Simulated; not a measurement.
**ZnSnSb2: a single-point run**

The task is a single-point run on ZnSnSb2. The structure is shown as the input types it. The cell is built on a prototype (ordering on zincblende) and needn't be the phase found in nature.

Program: an electronic-structure code. Level of theory: density functional or hybrid calculation with the settings of its input, plane waves (as first typed). These are calculated values, not measurements.

1 further run of the same task is left out (it didn't finish).

### Step 1. The system as given

The structure is tetragonal, space group P-4m2 (No. 115). The conventional cell has a = 4.488 Å, b = 4.488 Å, c = 6.271 Å, α = 90.00°, β = 90.00°, γ = 90.00°. Zn (site symmetry -4m2) has 4 Sb at 2.64 Å as nearest neighbours. Sb (site symmetry 2mm) has 2 Zn at 2.64 Å and 2 Sn at 2.84 Å as nearest neighbours. Around Sn (site symmetry -4m2) lie 4 Sb at 2.84 Å.

The input asks for a charge of +0.1 e on the cell.

Structure file:

```cif
data_structure
_symmetry_space_group_name_H-M 'P-4m2'
_symmetry_Int_Tables_number 115
_cell_length_a 4.4875
_cell_length_b 4.4875
_cell_length_c 6.2707
_cell_angle_alpha 90.000
_cell_angle_beta 90.000
_cell_angle_gamma 90.000
_cell_volume 126.28
loop_
_atom_site_label
_atom_site_type_symbol
_atom_site_symmetry_multiplicity
_atom_site_Wyckoff_symbol
_atom_site_fract_x
_atom_site_fract_y
_atom_site_fract_z
_atom_site_occupancy
Zn1 Zn 1 a 0.00000 0.00000 0.00000 1
Sb1 Sb 2 g 0.00000 0.50000 0.22251 1
Sn1 Sn 1 c 0.50000 0.50000 0.50000 1
```

### Step 2. The run

input.yaml

```yaml
crystal:
  lattice:
    - [4.4875010394, 0.0, 0.0]
    - [0.0, 4.4875010394, 0.0]
    - [0.0, 0.0, 6.2706851917]
  atoms:
    - { symbol: Zn, position: [0.0, 0.0, 0.0] }
    - { symbol: Sb, position: [0.0, 0.5, 0.2225142951] }
    - { symbol: Sn, position: [0.5, 0.5, 0.5] }
    - { symbol: Sb, position: [0.5, 0.0, 0.7774857049] }
kpoints:
  mp_grid: { grid: [4, 4, 4] }
hamiltonian:
  xc: r2scan
scf:
  occupations: { method: fermi_dirac, width: 0.02 }
  n_extra_bands: 5
  max_iter: 74
output:
  forces: true
  stress: true
  eigenvalues: true
total_charge: 0.1
```

Started as:

```sh
$ dft run input.yaml --threads 4 --pin off --max-ram 3686MiB --backend cpu --events-out ev --progress --plain --runs-dir out
```

What happens when this is run?

The run converged and reported no error. Convergence says nothing about whether the input makes sense.

Look at the input: total_charge is 0.1. With this charge the calculation describes a differently charged system.

The test: delete total_charge (the default then holds).

Cost: of two timed runs behind this (inputs of 4 atoms), the shorter took 9.3 s of wall time and the longer 9.9 s, on 4 threads of Arm Neoverse N1. Of these: r2SCAN single point, 9.3 s. The hosts were shared with other jobs. The program was a development build.
